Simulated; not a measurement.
# Al6Ni5Pt: a closer look at a trial structure, part 2 of 3

Aim: for this structure of Al6Ni5Pt, see whether it has a gap, which orbitals make up the states near it and how charge is shared, tighten the relaxation and test it by its phonons.

DFT PBE, scalar-relativistic, plane waves, PAW. The steps go on from the part before.

### Step 4. A stricter relaxation, on the response runs' mesh and smearing

Contents of input.yaml:

```yaml
crystal:
  lattice:
    - [2.9201516543, 0.0, 0.0]
    - [0.0, 2.9201516543, 0.0]
    - [0.0, 0.0, 17.6712071574]
  atoms:
    - { symbol: Al, position: [0.0, 0.0, 0.7426762813] }
    - { symbol: Al, position: [0.0, 0.0, 0.9044277536] }
    - { symbol: Al, position: [0.0, 0.0, 0.0955722464] }
    - { symbol: Al, position: [0.0, 0.0, 0.2573237187] }
    - { symbol: Al, position: [0.0, 0.0, 0.4192175227] }
    - { symbol: Al, position: [0.0, 0.0, 0.5807824773] }
    - { symbol: Ni, position: [0.5, 0.5, 0.8237363856] }
    - { symbol: Ni, position: [0.5, 0.5, 0.1762636144] }
    - { symbol: Ni, position: [0.5, 0.5, 0.3385930603] }
    - { symbol: Ni, position: [0.5, 0.5, 0.5] }
    - { symbol: Ni, position: [0.5, 0.5, 0.6614069397] }
    - { symbol: Pt, position: [0.5, 0.5, 0.0] }
basis:
  ecutwfc: 420
kpoints:
  mp_grid: { grid: [12, 12, 4] }
hamiltonian:
  xc: pbe
scf:
  occupations: { method: fermi_dirac, width: 0.15 }
output:
  forces: true
  stress: true
  eigenvalues: true
relax:
  adjacent_minimum: "off"
  f_tol: 0.001
  max_steps: 60
  cell: { stress_tol: 0.01 }
```

Started as:

```console
> dft run input.yaml --threads 4 --pin off --max-ram 8192MiB --backend cpu --events-out ev --progress --plain --runs-dir out
```

What it wrote:

```text
Warning: RAYON_NUM_THREADS=4 ignored (pool sized by the plan → 4); use --threads N
band count auto-derived: 77 (N_el = 126.0; filled up to band 63; 76 by the electrons, moments and atoms)
Engine: dft, x86_64-unknown-linux-gnu
Pseudopotentials: kind: paw
Pseudopotential: Al, paw, valence charge 3, recommended cutoff 420 eV (normal), Al.paw
Pseudopotential: Ni, paw, valence charge 18, recommended cutoff 420 eV (normal), Ni.paw
Pseudopotential: Pt, paw, valence charge 18, recommended cutoff 420 eV (normal), Pt.paw
Functional definition: PBE
  parameter kappa = 0.804
  parameter beta = 0.06672455060314922
  exchange = pbe_x(kappa = kappa, mu = beta*pi^2/3)
  correlation = pbe_c(beta = beta)
Crystal: 12 atoms, lattice volume = 150.687 Å³
Basis set: ecut = 420 eV, 2887 PW (Γ), exchange–correlation on 40×40×240 points (8 copies of the dense FFT grid, shifted against one another)
Bands: 77, of which v1, the nominal top of the filled ones, is band 63 counted from 1 (62 counted from 0)
Symmetry: 16 space group operations
Space group: P4/mmm (ITA 123), of the structure as read, at distance tolerance 5.3e-5 Å
k-points: 84 of 576
Non-local potential: Al, projectors of the file, l = 0: 2, l = 1: 2, l = 2: 1
Non-local potential: Ni, projectors of the file, l = 0: 3, l = 1: 2, l = 2: 3, l = 3: 1
Non-local potential: Pt, projectors of the file, l = 0: 3, l = 1: 2, l = 2: 2, l = 3: 1
PAW form: soft (Blöchl's): semilocal exchange-correlation on the pseudo side does not see the compensation charge
PAW one-centre angular grid: Al, 110 points (default); XC on 64 Gauss nodes
PAW one-centre angular grid: Ni, 590 points (default); XC on 64 Gauss nodes
PAW one-centre angular grid: Pt, 590 points (default); XC on 64 Gauss nodes
Initial density: superposition of atomic densities (neutral atoms: chi_scale 0, normalization atom), corrected by the library's trained network
Initial wavefunctions: pseudopotential atomic-orbital guess
Functional: x = pbe(κ = 0.804, μ = 0.2195149727645171), c = pbe(β = 0.06672455060314922)
SCF iter   1: F=—  HF=-44955.169172 eV  |F-HF|=—  |Δ(HF+E_count)|=         —  Δρ=6.44e-3  dr2=7.86e-1  ethr=1.77e-3  ⟨swp⟩=9.2  Hψ=28650  notcnv=0  defer=41
preconditioner: auto → Kerker (q_TF=auto, 2.648 Å⁻¹)  [metal: Δε(μ)=0.007 eV  Ē_g=7.001 eV  σ=0.150 eV  W_gap=0.01  n_scr=50 (ndim 8)  ℏωp=26.7 eV  f_vac=0.000  D(μ)=5.20/eV (n_scr^D=42)]
SCF iter   2: F=—  HF=-44955.160676 eV  |F-HF|=—  |Δ(HF+E_count)|=   8.50e-3  Δρ=2.94e-3  dr2=3.44e-1  ethr=6.24e-4  ⟨swp⟩=1.0  Hψ=7479  notcnv=0  defer=39
SCF iter   3: F=—  HF=-44955.153726 eV  |F-HF|=—  |Δ(HF+E_count)|=   6.95e-3  Δρ=2.46e-3  dr2=5.24e-2  ethr=2.73e-4  ⟨swp⟩=1.0  Hψ=6356  notcnv=0  defer=39
SCF iter   4: F=—  HF=-44955.152225 eV  |F-HF|=—  |Δ(HF+E_count)|=   1.50e-3  Δρ=5.00e-4  dr2=3.79e-3  ethr=4.16e-5  ⟨swp⟩=1.0  Hψ=6360  notcnv=0  defer=39
SCF iter   5: F=—  HF=-44955.151986 eV  |F-HF|=—  |Δ(HF+E_count)|=   2.38e-4  Δρ=2.46e-4  dr2=3.26e-4  ethr=3.01e-6  ⟨swp⟩=1.1  Hψ=6397  notcnv=0  defer=39
SCF iter   6: F=—  HF=-44955.151964 eV  |F-HF|=—  |Δ(HF+E_count)|=   2.21e-5  Δρ=9.97e-5  dr2=1.28e-5  ethr=2.59e-7  ⟨swp⟩=1.5  Hψ=6713  notcnv=0  defer=39
SCF iter   7: F=—  HF=-44955.152039 eV  |F-HF|=—  |Δ(HF+E_count)|=   7.51e-5  Δρ=5.31e-5  dr2=5.75e-6  ethr=1.02e-8  ⟨swp⟩=2.0  Hψ=11248  notcnv=0  defer=42
SCF iter   8: F=—  HF=-44955.152039 eV  |F-HF|=—  |Δ(HF+E_count)|=   5.68e-7  Δρ=5.72e-6  dr2=1.38e-7  ethr=4.56e-9  ⟨swp⟩=1.6  Hψ=6794  notcnv=0  defer=42
SCF iter   9: F=-44955.152039 eV  HF=-44955.152039 eV  |F-HF|=9.07e-8  |Δ(HF+E_count)|=   1.16e-8  Δρ=4.89e-6  dr2=9.59e-8  ethr=7.94e-11  ⟨swp⟩=8.5  Hψ=24949  notcnv=0
SCF 1 converged in 9 iterations: F = -44955.152039 eV  dr2 = 9.59e-8
relax step   1: F+E_penalty+E_count = -44955.15203881 eV  Δ(F+E_penalty+E_count) = +0.000e0 eV  max|allowed force component| = 2.643e-2 eV/Å  Δτ_max = 0.0000 Å  P = +0.149 GPa  Ω = 150.687 Å³  (9 SCF iters, dr2 threshold 1.00e-7 eV, accepted)
Crystal: 12 atoms, lattice volume = 150.834 Å³
Initial density: handed on by an earlier stage of this run
Initial wavefunctions: those handed on with the density
iter 1 solved again at ethr=4.40e-7 eV; its pass at ethr=3.10e-3 eV (dr2=5.55e-4 eV) is discarded
SCF iter   1: F=—  HF=-44955.152367 eV  |F-HF|=—  |Δ(HF+E_count)|=         —  Δρ=4.25e-4  dr2=5.69e-4  ethr=4.40e-7  ⟨swp⟩=2.1  Hψ=27980  notcnv=0
preconditioner: auto → Kerker (q_TF=auto, 2.648 Å⁻¹)  [metal: Δε(μ)=0.005 eV  Ē_g=6.993 eV  σ=0.150 eV  W_gap=0.01  n_scr=50 (ndim 8)  ℏωp=26.7 eV  f_vac=0.000  D(μ)=5.20/eV (n_scr^D=42)]
SCF iter   2: F=—  HF=-44955.152348 eV  |F-HF|=—  |Δ(HF+E_count)|=   1.89e-5  Δρ=2.04e-4  dr2=1.78e-4  ethr=4.40e-7  ⟨swp⟩=1.0  Hψ=6468  notcnv=0
SCF iter   3: F=—  HF=-44955.152389 eV  |F-HF|=—  |Δ(HF+E_count)|=   4.12e-5  Δρ=5.43e-5  dr2=2.47e-5  ethr=1.42e-7  ⟨swp⟩=1.0  Hψ=6468  notcnv=0
SCF iter   4: F=—  HF=-44955.152388 eV  |F-HF|=—  |Δ(HF+E_count)|=   1.34e-6  Δρ=2.76e-5  dr2=2.35e-6  ethr=1.96e-8  ⟨swp⟩=1.0  Hψ=6468  notcnv=0
SCF iter   5: F=—  HF=-44955.152388 eV  |F-HF|=—  |Δ(HF+E_count)|=   1.87e-7  Δρ=1.81e-5  dr2=1.22e-6  ethr=1.86e-9  ⟨swp⟩=2.0  Hψ=8755  notcnv=0
SCF iter   6: F=-44955.152388 eV  HF=-44955.152388 eV  |F-HF|=1.32e-7  |Δ(HF+E_count)|=   5.80e-8  Δρ=3.80e-6  dr2=1.36e-7  ethr=1.99e-10  ⟨swp⟩=3.6  Hψ=23213  notcnv=0
SCF 2 converged in 6 iterations: F = -44955.152388 eV  dr2 = 1.36e-7
relax step   2: F+E_penalty+E_count = -44955.15238763 eV  Δ(F+E_penalty+E_count) = -3.488e-4 eV  max|allowed force component| = 7.037e-3 eV/Å  Δτ_max = 0.0048 Å  P = -0.032 GPa  Ω = 150.834 Å³  energy of the carried Pulay correction = -5.849e-5 eV  (6 SCF iters, dr2 threshold 2.50e-7 eV, accepted)
Crystal: 12 atoms, lattice volume = 150.845 Å³
Basis set: ecut = 420 eV, 2903 PW (Γ), exchange–correlation on 40×40×240 points (8 copies of the dense FFT grid, shifted against one another)
iter 1 solved again at ethr=3.79e-7 eV; its pass at ethr=3.10e-3 eV (dr2=4.78e-4 eV) is discarded
SCF iter   1: F=—  HF=-44955.152542 eV  |F-HF|=—  |Δ(HF+E_count)|=         —  Δρ=3.43e-4  dr2=4.48e-4  ethr=3.79e-7  ⟨swp⟩=2.0  Hψ=27261  notcnv=0
preconditioner: auto → Kerker (q_TF=auto, 2.648 Å⁻¹)  [metal: Δε(μ)=0.006 eV  Ē_g=6.990 eV  σ=0.150 eV  W_gap=0.01  n_scr=50 (ndim 8)  ℏωp=26.7 eV  f_vac=0.000  D(μ)=5.21/eV (n_scr^D=42)]
SCF iter   2: F=—  HF=-44955.152545 eV  |F-HF|=—  |Δ(HF+E_count)|=   3.03e-6  Δρ=1.80e-4  dr2=2.09e-4  ethr=3.55e-7  ⟨swp⟩=1.0  Hψ=6468  notcnv=0
SCF iter   3: F=—  HF=-44955.152536 eV  |F-HF|=—  |Δ(HF+E_count)|=   9.21e-6  Δρ=6.08e-5  dr2=3.02e-5  ethr=1.66e-7  ⟨swp⟩=1.0  Hψ=6468  notcnv=0
SCF iter   4: F=—  HF=-44955.152613 eV  |F-HF|=—  |Δ(HF+E_count)|=   7.71e-5  Δρ=3.80e-5  dr2=6.19e-6  ethr=2.40e-8  ⟨swp⟩=1.0  Hψ=6468  notcnv=0
SCF iter   5: F=—  HF=-44955.152613 eV  |F-HF|=—  |Δ(HF+E_count)|=   3.04e-7  Δρ=1.36e-5  dr2=4.91e-7  ethr=4.91e-9  ⟨swp⟩=2.5  Hψ=10285  notcnv=0
SCF iter   6: F=—  HF=-44955.152613 eV  |F-HF|=—  |Δ(HF+E_count)|=   3.69e-8  Δρ=3.74e-6  dr2=2.58e-8  ethr=3.89e-10  ⟨swp⟩=1.5  Hψ=8334  notcnv=0
SCF iter   7: F=-44955.152613 eV  HF=-44955.152613 eV  |F-HF|=1.45e-8  |Δ(HF+E_count)|=   1.66e-9  Δρ=2.24e-6  dr2=1.42e-8  ethr=1.97e-11  ⟨swp⟩=4.4  Hψ=22103  notcnv=0
SCF 3 converged in 7 iterations: F = -44955.152613 eV  dr2 = 1.42e-8
relax step   3: F+E_penalty+E_count = -44955.15261317 eV  Δ(F+E_penalty+E_count) = -2.255e-4 eV  max|allowed force component| = 3.681e-3 eV/Å  Δτ_max = 0.0006 Å  P = -0.048 GPa  Ω = 150.845 Å³  energy of the carried Pulay correction = -6.313e-5 eV  (7 SCF iters, dr2 threshold 2.49e-8 eV, accepted)
[... 11 lines left out ...]
relax step   4: F+E_penalty+E_count = -44955.15264385 eV  Δ(F+E_penalty+E_count) = -3.068e-5 eV  max|allowed force component| = 2.374e-3 eV/Å  Δτ_max = 0.0007 Å  P = -0.016 GPa  Ω = 150.815 Å³  energy of the carried Pulay correction = -5.087e-5 eV  (7 SCF iters, dr2 threshold 8.60e-9 eV, accepted)
[... 12 lines left out ...]
relax step   5: F+E_penalty+E_count = -44955.15265254 eV  Δ(F+E_penalty+E_count) = -8.688e-6 eV  max|allowed force component| = 9.732e-5 eV/Å  Δτ_max = 0.0005 Å  P = -0.000 GPa  Ω = 150.799 Å³  energy of the carried Pulay correction = -4.472e-5 eV  (8 SCF iters, dr2 threshold 6.99e-10 eV, accepted)
Initial wavefunctions: pseudopotential atomic-orbital guess (no wavefunctions were taken with the density)
iter 1 solved again at ethr=1.02e-6 eV; its pass at ethr=3.10e-3 eV (dr2=1.29e-3 eV) is discarded
SCF iter   1: F=—  HF=-44955.152478 eV  |F-HF|=—  |Δ(HF+E_count)|=         —  Δρ=2.23e-4  dr2=1.59e-6  ethr=1.02e-6  ⟨swp⟩=2.5  Hψ=41479  notcnv=0
eigensolver tolerance schedule: the retry pair's looser diagonalisation over-reported the residual by 810.97 of it (diagonalisation noise at 0.37 of the residual, at the tolerance the schedule requests for it); recorded, not acted on — ethr = c·dr2/N_el stays at c = 1.0e-1
SCF iter   2: F=—  HF=-44955.152668 eV  |F-HF|=—  |Δ(HF+E_count)|=   1.90e-4  Δρ=1.13e-4  dr2=4.04e-7  ethr=1.26e-9  ⟨swp⟩=2.2  Hψ=12082  notcnv=0
SCF iter   3: F=—  HF=-44955.152705 eV  |F-HF|=—  |Δ(HF+E_count)|=   3.70e-5  Δρ=6.10e-6  dr2=1.33e-8  ethr=3.21e-10  ⟨swp⟩=1.0  Hψ=6469  notcnv=0
SCF iter   4: F=—  HF=-44955.152705 eV  |F-HF|=—  |Δ(HF+E_count)|=   6.26e-8  Δρ=5.34e-7  dr2=1.73e-10  ethr=1.06e-11  ⟨swp⟩=2.0  Hψ=10200  notcnv=0
SCF iter   5: F=—  HF=-44955.152705 eV  |F-HF|=—  |Δ(HF+E_count)|=  1.46e-10  Δρ=3.52e-7  dr2=1.26e-10  ethr=1.00e-12  ⟨swp⟩=1.5  Hψ=6593  notcnv=0
SCF iter   6: F=—  HF=-44955.152705 eV  |F-HF|=—  |Δ(HF+E_count)|=  2.91e-11  Δρ=9.30e-8  dr2=2.11e-11  ethr=1.00e-12  ⟨swp⟩=1.0  Hψ=6468  notcnv=0
iter 7 did not close the SCF: its close was put off for the readings that it lacked (scf_convergence_deferred on its scf_iter line)
SCF iter   7: F=-44955.152705 eV  HF=-44955.152705 eV  |F-HF|=0.00e0  |Δ(HF+E_count)|=  1.46e-11  Δρ=1.62e-8  dr2=1.22e-12  ethr=1.00e-12  ⟨swp⟩=1.0  Hψ=6468  notcnv=0
iter 8 did not close the SCF: its close was put off for the readings that it lacked (scf_convergence_deferred on its scf_iter line)
SCF iter   8: F=-44955.152705 eV  HF=-44955.152705 eV  |F-HF|=1.46e-11  |Δ(HF+E_count)|=    0.00e0  Δρ=1.00e-8  dr2=2.11e-13  ethr=1.00e-12  ⟨swp⟩=1.0  Hψ=6468  notcnv=0
iter 9 did not close the SCF: its close was put off for the readings that it lacked (scf_convergence_deferred on its scf_iter line)
SCF iter   9: F=-44955.152705 eV  HF=-44955.152705 eV  |F-HF|=1.46e-11  |Δ(HF+E_count)|=  7.28e-12  Δρ=3.13e-9  dr2=1.82e-14  ethr=1.00e-12  ⟨swp⟩=1.0  Hψ=6468  notcnv=0
iter 10 did not close the SCF: its close was put off for the readings that it lacked (scf_convergence_deferred on its scf_iter line)
SCF iter  10: F=-44955.152705 eV  HF=-44955.152705 eV  |F-HF|=7.28e-12  |Δ(HF+E_count)|=  7.28e-12  Δρ=1.59e-9  dr2=5.68e-15  ethr=1.00e-12  ⟨swp⟩=1.0  Hψ=6468  notcnv=0
SCF iter  11: F=-44955.152705 eV  HF=-44955.152705 eV  |F-HF|=7.28e-12  |Δ(HF+E_count)|=    0.00e0  Δρ=4.18e-10  dr2=3.70e-16  ethr=1.00e-12  ⟨swp⟩=2.5  Hψ=17857  notcnv=0
SCF 6 converged in 11 iterations: F = -44955.152705 eV  dr2 = 3.70e-16
relax step   6: F+E_penalty+E_count = -44955.15270490 eV  Δ(F+E_penalty+E_count) = -5.237e-5 eV  max|allowed force component| = 1.008e-4 eV/Å  Δτ_max = 0.0000 Å  P = +0.000 GPa  Ω = 150.799 Å³  stress off target by 2.07e-3 GPa  SCF on the basis re-selected at this cell (its energy is not comparable with the rows above)  (11 SCF iters)
basis re-selected at this cell: Δ(F+E_penalty+E_count) = -5.237e-5 eV, ΔP = +0.001 GPa vs the last step (what re-selecting the basis moved, of the pressure what is left beyond the Pulay correction that the steps carried, after the strain that the cell walked since its last selection, with what the two solves' SCF thresholds leave and, on support functions, any second-order correction that the steps lacked; it is no measure of the basis error at this ecutwfc). This SCF's stress stands 2.07e-3 GPa from its target on what of the cell is left free (relax.cell.stress_tol is 1.00e-2 GPa) and its largest allowed force component is 1.01e-4 eV/Å (relax.f_tol is 1.00e-3 eV/Å): within both
SCF converged after 11 iterations
Free energy (F): -44955.152705 eV
Harris-Foulkes:  -44955.152705 eV  (|F-HF|=7.28e-12)
Internal energy: -44954.767600 eV  (E = F + TS)
E sigma→0 (E₀):  -44954.960152 eV
Entropy (-TS):   -0.385105 eV (-32.092 meV/atom)
Fermi energy:    14.405790 eV
--- Per-component energies (eV) ---
  E_band       = -1911.367891
  E_kinetic    = 2216.647863
  E_local      = -24803.111975  (includes V_loc(G=0)·N_el)
  E_nonlocal   = 3447.422391
  E_hartree    = 10615.968375
  E_xc         = -933.580706
  E_vxc        = -1035.896603  (∫ρ·V_xc dr)
  E_paw        = -20423.484538  (= ΣΔE_a)
  E_vpaw       = -2968.368834  (= ΣTr[D̂ρ^β])
  E_aug_tail   = 0.002518  (compensation charges beyond the density's cutoff)
  E_ewald      = -15074.631527
  E_smearing   = -0.385105  (= −TS)
  E_closure    = -0.000000  (closes the sum)
  Σ components = -44955.152705   (vs F -44955.152705, Δ=0.00e0)
--- Forces (eV/Å), atoms counted from 1 ---
  atom   1  Al     0.00000000     0.00000000    -0.00006722
  atom   2  Al     0.00000000     0.00000000    -0.00003932
  atom   3  Al     0.00000000     0.00000000     0.00003932
  atom   4  Al     0.00000000     0.00000000     0.00006722
  atom   5  Al     0.00000000     0.00000000    -0.00010077
  atom   6  Al     0.00000000     0.00000000     0.00010077
  atom   7  Ni     0.00000000     0.00000000    -0.00005002
  atom   8  Ni     0.00000000     0.00000000     0.00005002
  atom   9  Ni     0.00000000     0.00000000     0.00002169
  atom  10  Ni     0.00000000    -0.00000000     0.00000000
  atom  11  Ni     0.00000000     0.00000000    -0.00002169
  atom  12  Pt     0.00000000     0.00000000     0.00000000
  max |Σ_I F_I| component: 6.10e-20 eV/Å
--- Stress (GPa, compression-positive) ---
       -0.000335       0.000000       0.000000
        0.000000      -0.000335       0.000000
        0.000000       0.000000       0.002070
  P = ⅓ Tr σ = 0.0005 GPa (0.005 kbar)
--- Band table (eV; the first three rows and the last of 84) ---
  k-point 0: bands = ["-88.9202", "-88.9202", "-88.9105", "-88.9005", "-88.9005", "-84.6228", "-49.3338", "-49.3338", "-49.3338", "-49.3338", "-49.3317", "-49.3181", "-49.3158", "-49.3101", "-49.3101", "-49.3065", "-49.3046", "-49.3031", "-49.3031", "-49.3030", "-49.3030", "-38.8825", "-38.8035", "-38.8035", "3.1194", "3.6603", "3.8187", "5.1012", "5.2113", "7.1965", "7.3806", "8.6220", "8.9264", "9.9084", "10.5066", "11.1169", "11.1169", "11.1208", "11.2020", "11.2442", "11.3172", "11.4360", "11.5617", "11.6702", "12.2007", "12.2007", "12.2944", "12.3074", "12.3074", "12.5170", "12.5170", "12.6664", "12.6664", "12.8380", "12.8380", "12.8434", "12.8500", "12.8733", "12.9080", "12.9316", "13.4532", "14.0348", "14.1161", "16.0695", "16.7683", "19.3739", "19.6227", "19.6227", "20.2363", "20.2363", "20.3524", "20.3524", "21.5320", "21.9719", "21.9719", "22.1043", "22.1043"]
  k-point 1: bands = ["-88.9202", "-88.9202", "-88.9105", "-88.9005", "-88.9005", "-84.6228", "-49.3338", "-49.3338", "-49.3338", "-49.3338", "-49.3317", "-49.3181", "-49.3158", "-49.3101", "-49.3101", "-49.3065", "-49.3046", "-49.3031", "-49.3031", "-49.3030", "-49.3030", "-38.8825", "-38.8036", "-38.8036", "3.1329", "3.5394", "4.0132", "4.7212", "5.6395", "6.7181", "7.8264", "8.6220", "8.8462", "9.7889", "10.6324", "11.0848", "11.1169", "11.1169", "11.2094", "11.2430", "11.3207", "11.4318", "11.5645", "11.6694", "12.1950", "12.1950", "12.2944", "12.3233", "12.3233", "12.4942", "12.4942", "12.6845", "12.6845", "12.8325", "12.8325", "12.8430", "12.8508", "12.8729", "12.9082", "12.9315", "13.4520", "13.8910", "14.4049", "15.5924", "17.2733", "19.1117", "19.6638", "19.6638", "20.0094", "20.0094", "20.6459", "20.6459", "21.5260", "21.5260", "21.5319", "22.3513", "22.3901"]
  k-point 2: bands = ["-88.9202", "-88.9202", "-88.9105", "-88.9005", "-88.9005", "-84.6228", "-49.3338", "-49.3338", "-49.3338", "-49.3338", "-49.3317", "-49.3181", "-49.3158", "-49.3101", "-49.3101", "-49.3065", "-49.3046", "-49.3031", "-49.3031", "-49.3030", "-49.3030", "-38.8825", "-38.8036", "-38.8036", "3.1491", "3.4692", "4.2780", "4.3962", "6.0988", "6.2298", "8.1250", "8.6220", "8.7090", "9.6983", "10.7469", "11.0376", "11.1169", "11.1169", "11.2143", "11.2417", "11.3243", "11.4276", "11.5672", "11.6685", "12.1901", "12.1901", "12.2944", "12.3412", "12.3412", "12.4711", "12.4711", "12.7010", "12.7010", "12.8261", "12.8261", "12.8426", "12.8515", "12.8725", "12.9084", "12.9315", "13.4507", "13.8360", "14.7516", "15.1185", "17.7228", "18.7651", "19.7531", "19.7531", "19.8419", "19.8419", "20.9859", "20.9859", "21.1321", "21.1321", "21.5319", "22.3533", "22.3852"]
  k-point 83: bands = ["-88.9179", "-88.9179", "-88.9082", "-88.8982", "-88.8982", "-84.6121", "-49.3516", "-49.3516", "-49.3516", "-49.3516", "-49.3283", "-49.3279", "-49.3279", "-49.3208", "-49.3208", "-49.3208", "-49.3208", "-49.3147", "-49.3125", "-49.3034", "-49.3015", "-38.9362", "-38.9362", "-38.8550", "7.2261", "8.5899", "8.5899", "9.1442", "9.3767", "9.6155", "10.0048", "10.1068", "10.2482", "10.3980", "10.3980", "10.5792", "10.5792", "10.7203", "10.7203", "11.1607", "11.1830", "11.1830", "11.3369", "11.3369", "11.7792", "12.0651", "12.3384", "12.3384", "12.7062", "12.7062", "13.0606", "13.2271", "13.3481", "13.3483", "13.3709", "13.3866", "13.3950", "13.5531", "13.9133", "13.9133", "14.1145", "14.1145", "15.7064", "15.7955", "15.8057", "15.8057", "15.8288", "15.8602", "15.8602", "16.1535", "16.1735", "16.2275", "16.6935", "16.7194", "16.7744", "17.0966", "17.2302"]
--- Relaxed structure (5 steps of the walk, 5 accepted, 1 SCFs on fresh bases) ---
  F+E_penalty+E_count = -44955.15270490 eV   max|allowed force component| = 1.008e-4 eV/Å   (the final SCF, on the basis selected at the relaxed cell)
  cell:  # Å, volume = 150.7992 Å³
    - [2.9151998607868936, -2.6421667552124823e-35, 0.0]
    - [-2.6421667552124823e-35, 2.9151998607868936, 0.0]
    - [0.0, 0.0, 17.74444800425191]
  atoms:
    - { symbol: Al, position: [4.358227589365866e-36, 1.4760007229995237e-36, 0.7424877576153462] }
    - { symbol: Al, position: [4.873486023576609e-36, -3.274037967380762e-37, 0.904113781719037] }
    - { symbol: Al, position: [5.904002891998095e-36, -3.274037967380762e-37, 0.0958862182809633] }
    - { symbol: Al, position: [-1.567244404057676e-36, 3.086183329908095e-36, 0.2575122423846537] }
    - { symbol: Al, position: [-3.6282781409006474e-36, -6.977457963270475e-38, 0.4192880463063662] }
    - { symbol: Al, position: [-3.113019706689905e-36, -6.977457963270475e-38, 0.5807119536936338] }
    - { symbol: Ni, position: [0.5000000000000001, 0.5000000000000001, 0.8234191833670774] }
    - { symbol: Ni, position: [0.5000000000000001, 0.5000000000000001, 0.1765808166329227] }
    - { symbol: Ni, position: [0.5000000000000001, 0.5000000000000001, 0.3386723566546899] }
    - { symbol: Ni, position: [0.5000000000000001, 0.5000000000000001, 0.5000000000000001] }
    - { symbol: Ni, position: [0.5000000000000001, 0.5000000000000001, 0.6613276433453104] }
    - { symbol: Pt, position: [0.5000000000000001, 0.5000000000000001, 2.5564235718504278e-21] }
```

Wall time 3.8 min (4 threads of Intel Xeon at 2.50GHz (Skylake/Cascade Lake), shared host); peak memory 1.1 GiB.

The steps of the relaxation:

| step | E - E(step 1) (eV/cell) | largest force component (eV/Å) | pressure (GPa) | volume (Å³) |
| --- | --- | --- | --- | --- |
| 1 | 0.0000 | 0.0264 | 0.15 | 150.69 |
| 2 | -0.0003 | 0.0070 | -0.03 | 150.83 |
| 3 | -0.0006 | 0.0037 | -0.05 | 150.85 |
| 4 | -0.0006 | 0.0024 | -0.02 | 150.81 |
| 5 | -0.0006 | 0.0001 | 0.00 | 150.80 |
| 6 | -0.0007 | 0.0001 | 0.00 | 150.80 |

Step 1 is the start. Step 6 repeats the geometry before it on a plane-wave basis chosen anew for that cell, so its energy need not be comparable with the rows above.

|  | before | after | change |
| --- | --- | --- | --- |
| a (Å) | 2.920 | 2.915 | -0.2 % |
| b (Å) | 2.920 | 2.915 | -0.2 % |
| c (Å) | 17.671 | 17.744 | +0.4 % |
| volume (Å³/atom) | 12.56 | 12.57 | +0.1 % |
| shortest distance (Å) | 2.509 | 2.509 | 0.0 % |
| space group (0.01 Å) | P4/mmm | P4/mmm | same |

The run keeps the 16 symmetry operations of the start, so it could not have lowered the symmetry.

(Continued in part 3 of 3.)
